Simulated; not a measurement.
The same calculation of CH8AlGeN, SMILES [CH3][GeH]([NH2])[AlH2] as a Python script and as an input file (unnamed code through its Python package).

Script `energy_ch8algen.py`:
```python
"""Single point of CH8AlGeN."""

import json
import sys

import dft as az

BASIS = "cc-pVDZ"

geometry_ang = [
    ("C", (-0.9114, 1.4797, 0.0169)),
    ("Ge", (-0.4405, -0.3163, -0.3519)),
    ("N", (0.6662, -0.3584, -1.8424)),
    ("Al", (0.7982, -1.1989, 1.5952)),
    ("H", (-0.053, 2.1245, 0.1958)),
    ("H", (-1.4869, 1.9525, -0.8812)),
    ("H", (-1.6082, 1.5546, 0.8887)),
    ("H", (-1.6609, -1.1467, -0.648)),
    ("H", (1.5562, 0.2005, -1.5265)),
    ("H", (1.0009, -1.3521, -1.9221)),
    ("H", (0.1329, -2.4902, 2.3759)),
    ("H", (2.0834, -0.5044, 2.1337)),
]
molecule = az.Crystal.molecule()
for symbol, xyz in geometry_ang:
    molecule = molecule.atom(symbol, xyz)

calculation = (
    molecule.calculation()
    .basis(gaussian=BASIS)  # atom-centred Gaussian functions
    .functional(az.LibraryFunctional("B2PLYP"))
)
try:
    r = calculation.run().report
except az.DftError as error:
    sys.exit(f"{type(error).__name__}: {error}")

print(f"E = {r['free_energy_ev']:.6f} eV = {r['free_energy_ev'] / 27.211386246:.7f} Ha")
print("converged:", r["converged"], " doubts:", r["published_state_doubts"] or "none")

state = r["mean_field"]["state"]
print(f"mean field: {state['energy']['hartree']:.7f} Ha, <S^2> = {abs(state['spin_squared']):.4f}, stability: {state.get('stability', {}).get('kind')}")
with open("ch8algen.json", "w") as handle:
    json.dump({k: r[k] for k in ("free_energy_ev", "reference_energy_ev", "n_occupied", "n_virtual")}, handle, indent=1)
```

Running `python energy_ch8algen.py` prints:
```text
E = -65753.616524 eV = -2416.4008379 Ha
converged: True  doubts: none
mean field: -2416.2293509 Ha, <S^2> = 0.0000, stability: minimum
```

`input.yaml`:
```yaml
crystal:
  periodic: [false, false, false]
  atoms:
    - { symbol: C, position_ang: [-0.9114, 1.4797, 0.0169] }
    - { symbol: Ge, position_ang: [-0.4405, -0.3163, -0.3519] }
    - { symbol: "N", position_ang: [0.6662, -0.3584, -1.8424] }
    - { symbol: Al, position_ang: [0.7982, -1.1989, 1.5952] }
    - { symbol: H, position_ang: [-0.053, 2.1245, 0.1958] }
    - { symbol: H, position_ang: [-1.4869, 1.9525, -0.8812] }
    - { symbol: H, position_ang: [-1.6082, 1.5546, 0.8887] }
    - { symbol: H, position_ang: [-1.6609, -1.1467, -0.648] }
    - { symbol: H, position_ang: [1.5562, 0.2005, -1.5265] }
    - { symbol: H, position_ang: [1.0009, -1.3521, -1.9221] }
    - { symbol: H, position_ang: [0.1329, -2.4902, 2.3759] }
    - { symbol: H, position_ang: [2.0834, -0.5044, 2.1337] }
basis:
  gaussian: { orbitals: cc-pVDZ }
hamiltonian:
  xc: { name: B2PLYP }
```

On the command line:
```console
$ dft run input.yaml --threads 1 --pin off --max-ram 4096MiB --backend cpu --events-out ev --progress --plain --runs-dir out
Engine: dft, aarch64-unknown-linux-gnu
Functional definition: B2PLYP
  parameter a = 0.53
  parameter c = 0.27
  exchange = (1 - a)*b88_x + a*exact_x
  correlation = (1 - c)*lyp_c + c*(mp2_os + mp2_ss)
1120 factors; integrals over basis functions are off by at most 1.3e-3 eV
mean field evaluation 1: about -65743.3976 eV, gradient 4.9e1 eV
mean field evaluation 2: about -65743.6190 eV, gradient 4.9e1 eV
mean field evaluation 4: about -65748.8497 eV, gradient 6.1e0 eV
mean field evaluation 8: about -65748.9495 eV, gradient 3.0e-1 eV
mean field evaluation 16: about -65748.9499 eV, gradient 1.3e-4 eV
mean field -65748.94993578 eV, -2416.2293439009 hartree, gradient 9.4e-6 eV, S^2 0.000000; 0 other end points of the search recorded, 0 dependent functions left out
16 core orbitals not correlated: weight in the atoms' cores, before any rotation towards them, 1.000 or more for the frozen orbitals, at most 0.000 for the correlated occupied ones
reference -65748.95012674 eV, -2416.2293509186 hartree; 17, 17 occupied and 80, 80 virtual orbitals, 1120 factors
second order -17.28295246 eV of doubles, -0.00000000 eV of singles
Total energy: -65753.61652390 eV, -2416.4008378514 hartree
```

Total energies depend on the basis set; only differences at equal settings carry meaning. The geometry is a force-field or estimated start, not a minimum of this method, and the basis set is short of its limit. For a double hybrid the total adds scaled second-order correlation to the self-consistent reference. Finished in 10 s on 1 thread of Arm Neoverse V1, with other jobs on the host, peak memory 0.31 GiB.

(A comment or docstring line of the script was reworded after the run, the code is as it ran; lines on the test bed's own set-up are left out of the output.)
